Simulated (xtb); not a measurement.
# doublet CH2CuNO− at GFN2-xTB (ddCOSMO benzaldehyde)

We compute a structure relaxation of doublet CH2CuNO−. 

The results are computed with xtb 6.7.1.

4 further runs of the same task are left out: 4 set aside as unsound or not needed.

### 1 Starting point

The species is CH2CuNO− (6 atoms), meant as a doublet with charge -1. As SMILES of the parent species, `[NH2][Cu]<-[C-]#[O+]`. The shape comes from GFN2-xTB, which is rough for such elements, and wasn't checked as a minimum. This is one conformer, not always the lowest. That shape belongs to the parent species and isn't relaxed for this state. The run starts from this shape.

Bond lengths: Cu1–C2 1.736 Å, C2–O3 1.145 Å, Cu1–N4 1.745 Å, N4–H5 1.011 Å, N4–H6 1.011 Å. Angles: Cu1–C2–O3 179.9°, C2–Cu1–N4 179.9°, Cu1–N4–H5 126.1°, Cu1–N4–H6 126.2°, H5–N4–H6 107.8°.

### 2 A structure relaxation at GFN2-xTB (ddCOSMO benzaldehyde)

xcontrol

```
$opt
   hlow=0.005
$end
```

start.xyz

```xyz
6
CH2CuNO
Cu     0.001000     0.002210     0.301580
C      0.007150     0.003870     2.037920
O      0.008960     0.003470     3.182660
N     -0.004050    -0.001390    -1.443420
H      0.548940    -0.603040    -2.039010
H     -0.562010     0.594880    -2.039720
```

Command:

```
$ xtb start.xyz --cosmo benzaldehyde -c -1 -u 1 --norestart -I xcontrol -o loose > run.log 2> xtb.err
```

Standard output:

```text
* xtb version 6.7.1
   ID    Z sym.   atoms
    1   29 Cu     1
    2    6 C      2
    3    8 O      3
    4    7 N      4
    5    1 H      5, 6

           -------------------------------------------------
          |                Calculation Setup                |
           -------------------------------------------------

          program call               : xtb start.xyz --cosmo benzaldehyde -c -1 -u 1 --norestart -I xcontrol -o loose
          coordinate file            : start.xyz
          omp threads                :                     1

           -------------------------------------------------
          |                 G F N 2 - x T B                 |
           -------------------------------------------------

      * Hamiltonian:
        H0-scaling (s, p, d)           1.850000    2.230000    2.230000
        zeta-weighting                 0.500000
      * Dispersion:
        s8                             2.700000
        a1                             0.520000
        a2                             5.000000
        s9                             5.000000
      * Repulsion:
        kExp                           1.500000    1.000000
        rExp                           1.000000
      * Coulomb:
        alpha                          2.000000
        third order                    shell-resolved
        anisotropic                    true
        a3                             3.000000
        a5                             4.000000
        cn-shift                       1.200000
        cn-exp                         4.000000
        max-rad                        5.000000

      * Solvation model:               COSMO
        Solvent                        benzaldehyde
        Parameter file                 internal GFN2-xTB/ALPB+COSMO
        Dielectric constant                1.8220E+01
        Reference state                gsolv [1 M gas/solution]
        Free energy shift                  0.0000E+00 Eh       0.0000E+00 kcal/mol
        Temperature                        2.9815E+02 K
        Density                            1.0400E+00 kg/L
        Solvent mass                       1.0612E+02 g/mol
        vdW Radii scaling                  1.0000E+00
        Surface tension                    1.0000E-05 Eh       1.5569E+01 dyn/cm
        Grid points                               230 per atom

          ...................................................
          :                      SETUP                      :
          :.................................................:
          :  # basis functions                  24          :
          :  # atomic orbitals                  23          :
          :  # shells                           11          :
          :  # electrons                        29          :
          :  max. iterations                   250          :
          :  Hamiltonian                  GFN2-xTB          :
          :  restarted?                      false          :
          :  GBSA solvation                   true          :
          :  PC potential                    false          :
          :  electronic temp.          300.0000000     K    :
          :  accuracy                    1.0000000          :
          :  -> integral cutoff          0.2500000E+02      :
          :  -> integral neglect         0.1000000E-07      :
          :  -> SCF convergence          0.1000000E-05 Eh   :
          :  -> wf. convergence          0.1000000E-03 e    :
          :  Broyden damping             0.4000000          :
          :  net charge                         -1          :
          :  unpaired electrons                  1          :
          ...................................................

 iter      E             dE          RMSdq      gap      omega  full diag
   1    -14.3490261 -0.143490E+02  0.867E+00    0.16       0.0  T
   2    -14.3707204 -0.216944E-01  0.458E+00    0.12       1.0  T
   3    -14.3718010 -0.108058E-02  0.261E+00    0.11       1.0  T
[... 9 lines of this table left out ...]
  13    -14.3767308  0.113904E-06  0.108E-04    0.17     378.8  T

   *** convergence criteria satisfied after 13 iterations ***

         #    Occupation            Energy/Eh            Energy/eV
      -------------------------------------------------------------
         1        2.0000           -0.6974677             -18.9791
       ...           ...                  ...                  ...
         9        2.0000           -0.3478657              -9.4659
        10        2.0000           -0.3167860              -8.6202
        11        2.0000           -0.3047523              -8.2927
[... 8 lines of this table left out ...]
        20                          0.2533650               6.8944
       ...                                ...                  ...
        23                          1.0535811              28.6694
      -------------------------------------------------------------
                  HL-Gap            0.0061514 Eh            0.1674 eV
             Fermi-level           -0.2246213 Eh           -6.1123 eV

 SCC (total)                   0 d,  0 h,  0 min,  0.022 sec
 SCC setup                      ...        0 min,  0.000 sec (  0.726%)
 Dispersion                     ...        0 min,  0.000 sec (  0.097%)
 classical contributions        ...        0 min,  0.000 sec (  0.043%)
 integral evaluation            ...        0 min,  0.000 sec (  1.386%)
 iterations                     ...        0 min,  0.019 sec ( 87.516%)
 molecular gradient             ...        0 min,  0.001 sec (  6.029%)
 printout                       ...        0 min,  0.001 sec (  4.165%)

[... 3 lines left out ...]
         :: total energy             -14.255190800548 Eh    ::
[... 45 lines left out ...]
          :   energy convergence         0.5000000E-04 Eh   :
          :   grad. convergence          0.4000000E-02 Eh/α :
[... 26 lines left out ...]
 * total energy  :   -14.2551908 Eh     change       -0.1156867E-07 Eh
[... 16 lines left out ...]
 * total energy  :   -14.2661617 Eh     change       -0.1097093E-01 Eh
[... 16 lines left out ...]
 * total energy  :   -14.2664344 Eh     change       -0.2726185E-03 Eh
[... 16 lines left out ...]
 * total energy  :   -14.2665298 Eh     change       -0.9547176E-04 Eh
[... 16 lines left out ...]
 * total energy  :   -14.2665679 Eh     change       -0.3807363E-04 Eh
[... 16 lines left out ...]
 * total energy  :   -14.2665863 Eh     change       -0.1841898E-04 Eh
[... 4 lines left out ...]
   *** GEOMETRY OPTIMIZATION CONVERGED AFTER 6 ITERATIONS ***
[... 2 lines left out ...]
 total energy gain   :        -0.0113955 Eh       -7.1508 kcal/mol
[... 15 lines left out ...]
 final structure:
[... 28 lines left out ...]
          |                Final Singlepoint                |
[... 18 lines left out ...]
          :  -> SCF convergence          0.1000000E-05 Eh   :
          :  -> wf. convergence          0.1000000E-03 e    :
[... 10 lines left out ...]
   *** convergence criteria satisfied after 3 iterations ***
[... 16 lines left out ...]
 SCC (total)                   0 d,  0 h,  0 min,  0.006 sec
 SCC setup                      ...        0 min,  0.000 sec (  1.713%)
 Dispersion                     ...        0 min,  0.000 sec (  0.141%)
 classical contributions        ...        0 min,  0.000 sec (  0.054%)
 integral evaluation            ...        0 min,  0.000 sec (  3.720%)
 iterations                     ...        0 min,  0.003 sec ( 39.484%)
 molecular gradient             ...        0 min,  0.001 sec ( 18.525%)
 printout                       ...        0 min,  0.002 sec ( 36.244%)

         :::::::::::::::::::::::::::::::::::::::::::::::::::::
         ::                     SUMMARY                     ::
         :::::::::::::::::::::::::::::::::::::::::::::::::::::
         :: total energy             -14.266586348823 Eh    ::
         :: total w/o Gsasa/hb       -14.244771054522 Eh    ::
         :: gradient norm              0.002482009895 Eh/a0 ::
         :: HOMO-LUMO gap              0.107133817120 eV    ::
         ::.................................................::
         :: SCC energy               -14.356350420969 Eh    ::
         :: -> isotropic ES            0.123770558623 Eh    ::
         :: -> anisotropic ES          0.011985040195 Eh    ::
         :: -> anisotropic XC         -0.019507110263 Eh    ::
         :: -> dispersion             -0.002568482231 Eh    ::
         :: -> Gsolv                  -0.114409173906 Eh    ::
         ::    -> Gelec               -0.092593879604 Eh    ::
         ::    -> Gsasa               -0.021815294301 Eh    ::
         ::    -> Ghb                  0.000000000000 Eh    ::
         ::    -> Gshift               0.000000000000 Eh    ::
         :: repulsion energy           0.089764072145 Eh    ::
         :: add. restraining           0.000000000000 Eh    ::
         :: total charge              -1.000000000000 e     ::
         :::::::::::::::::::::::::::::::::::::::::::::::::::::

           -------------------------------------------------
          |                Property Printout                |
           -------------------------------------------------

    * Orbital Energies and Occupations

         #    Occupation            Energy/Eh            Energy/eV
      -------------------------------------------------------------
         1        2.0000           -0.6755435             -18.3825
       ...           ...                  ...                  ...
         3        2.0000           -0.5539167             -15.0728
         4        2.0000           -0.4784377             -13.0190
         5        2.0000           -0.4783892             -13.0176
[... 17 lines of this table left out ...]
        23                          0.8542283              23.2447
      -------------------------------------------------------------
                  HL-Gap            0.0039371 Eh            0.1071 eV
             Fermi-level           -0.2411810 Eh           -6.5629 eV

     #   Z          covCN         q      C6AA      α(0)
     1  29 Cu       1.700    -0.382   155.987    28.439
     2   6 C        1.741     0.051    29.993     8.859
     3   8 O        0.856    -0.445    22.608     6.375
     4   7 N        2.535    -0.406    30.582     8.213
     5   1 H        0.860     0.091     1.881     2.148
     6   1 H        0.860     0.091     1.881     2.148

 Mol. C6AA /au·bohr⁶  :        929.860140
 Mol. C8AA /au·bohr⁸  :      38508.205435
 Mol. α(0) /au        :         56.182234

Wiberg/Mayer (AO) data.
largest (>0.10) Wiberg bond orders for each atom

 ---------------------------------------------------------------------------
     #   Z sym  total        # sym  WBO       # sym  WBO       # sym  WBO
 ---------------------------------------------------------------------------
     1  29 Cu   2.666 --     2 C    1.400     4 N    1.085     3 O    0.157
     2   6 C    3.331 --     3 O    1.880     1 Cu   1.400
     3   8 O    2.054 --     2 C    1.880     1 Cu   0.157
     4   7 N    3.104 --     1 Cu   1.085     6 H    0.977     5 H    0.977
     5   1 H    0.991 --     4 N    0.977
     6   1 H    0.991 --     4 N    0.977
 ---------------------------------------------------------------------------

Topologies differ in total number of bonds
Writing topology from bond orders to xtbtopo.mol

molecular dipole:
                 x           y           z       tot (Debye)
 q only:       -0.008      -0.005      -2.356
   full:       -0.010      -0.006      -2.893       7.352
molecular quadrupole (traceless):
                xx          xy          yy          xz          yz          zz
 q only:        8.490      -0.328       8.521      -0.063      -0.038     -17.011
  q+dip:        7.716      -0.722       7.784      -0.051      -0.028     -15.500
   full:        9.163      -0.573       9.217      -0.062      -0.035     -18.380

           -------------------------------------------------
          |                Geometry Summary                 |
           -------------------------------------------------

      molecular mass/u    :      107.5787655
   center of mass at/Å    :        0.0025823       0.0014334       0.6648810
  moments of inertia/u·Å² :        0.1357536E+01   0.2194544E+03   0.2208119E+03
rotational constants/cm⁻¹ :        0.1241781E+02   0.7681610E-01   0.7634386E-01

 * 4 selected distances

     #   Z          #   Z                                           value/Å
     1  29 Cu       2   6 C                                       1.7372475
     1  29 Cu       4   7 N                                       1.7864789 (max)
     4   7 N        5   1 H                                       1.0124423 (min)
     4   7 N        6   1 H                                       1.0124519

 * 3 distinct bonds (by element types)

   Z      Z             #   av. dist./Å        max./Å        min./Å
   1 H    7 N           2     1.0124471     1.0124519     1.0124423
   6 C   29 Cu          1     1.7372475     1.7372475     1.7372475
   7 N   29 Cu          1     1.7864789     1.7864789     1.7864789

optimized geometry written to: xtbopt.xyz

           -------------------------------------------------
          | TOTAL ENERGY              -14.266586348823 Eh   |
          | GRADIENT NORM               0.002482009895 Eh/α |
          | HOMO-LUMO GAP               0.107133817120 eV   |
           -------------------------------------------------

------------------------------------------------------------------------
------------------------------------------------------------------------
 total:
 * wall-time:     0 d,  0 h,  0 min,  0.119 sec
 *  cpu-time:     0 d,  0 h,  0 min,  0.117 sec
 * ratio c/w:     0.989 speedup
 SCF:
 * wall-time:     0 d,  0 h,  0 min,  0.022 sec
 *  cpu-time:     0 d,  0 h,  0 min,  0.022 sec
 * ratio c/w:     1.000 speedup
 ANC optimizer:
 * wall-time:     0 d,  0 h,  0 min,  0.092 sec
 *  cpu-time:     0 d,  0 h,  0 min,  0.090 sec
 * ratio c/w:     0.985 speedup
```

Standard error:

```text
normal termination of xtb
```

It also wrote xtbopt.xyz:

```text
6
 energy: -14.266586348823 gnorm: 0.002482009895 xtb: 6.7.1
Cu           0.00201278906192        0.00091144584052        0.30678849675048
C            0.00631620701669        0.00365912210490        2.04402837204467
O            0.00854813175978        0.00537971910587        3.27420099913628
N           -0.00351647841339       -0.00182381604088       -1.47967954155288
H            0.55984430253310       -0.59773540631380       -2.07344144365008
H           -0.57321495195809        0.58960893530339       -2.07188688272847
```

It took 0.14 s on 1 thread of AMD EPYC 9R45 (Zen 5), shared host.

Step by step:

| step | energy from the first frame kept (eV) |
| --- | --- |
| 0 | 0.0000 |
| 1 | -0.2985 |
| 2 | -0.3060 |
| 3 | -0.3086 |
| 4 | -0.3096 |
| 5 | -0.3101 |

After the run. Bond lengths: Cu1–C2 1.737 Å, C2–O3 1.230 Å, Cu1–N4 1.786 Å, N4–H5 1.012 Å, N4–H6 1.012 Å. Angles: Cu1–C2–O3 180.0°, C2–Cu1–N4 180.0°, Cu1–N4–H5 125.8°, Cu1–N4–H6 125.9°, H5–N4–H6 108.3°.

### 3 Results

Level: GFN2-xTB (ddCOSMO benzaldehyde).

```
                      quantity          value
       total energy at the end   -14.26659 Eh
   HOMO energy (partly filled)       -6.04 eV
                   LUMO energy       -5.94 eV
             dispersion energy   -6.74 kJ/mol
    solvent term in the energy  -300.4 kJ/mol
mean polarisability (D4 model)     56.2 bohr³
```

In words: At the final geometry: Bond lengths: Cu1–C2 1.737 Å, C2–O3 1.230 Å, Cu1–N4 1.786 Å, N4–H5 1.012 Å, N4–H6 1.012 Å. Angles: Cu1–C2–O3 180.0°, C2–Cu1–N4 180.0°, Cu1–N4–H5 125.8°, Cu1–N4–H6 125.9°, H5–N4–H6 108.3°. The optimisation took 6 steps and changed the energy by -0.310 eV.
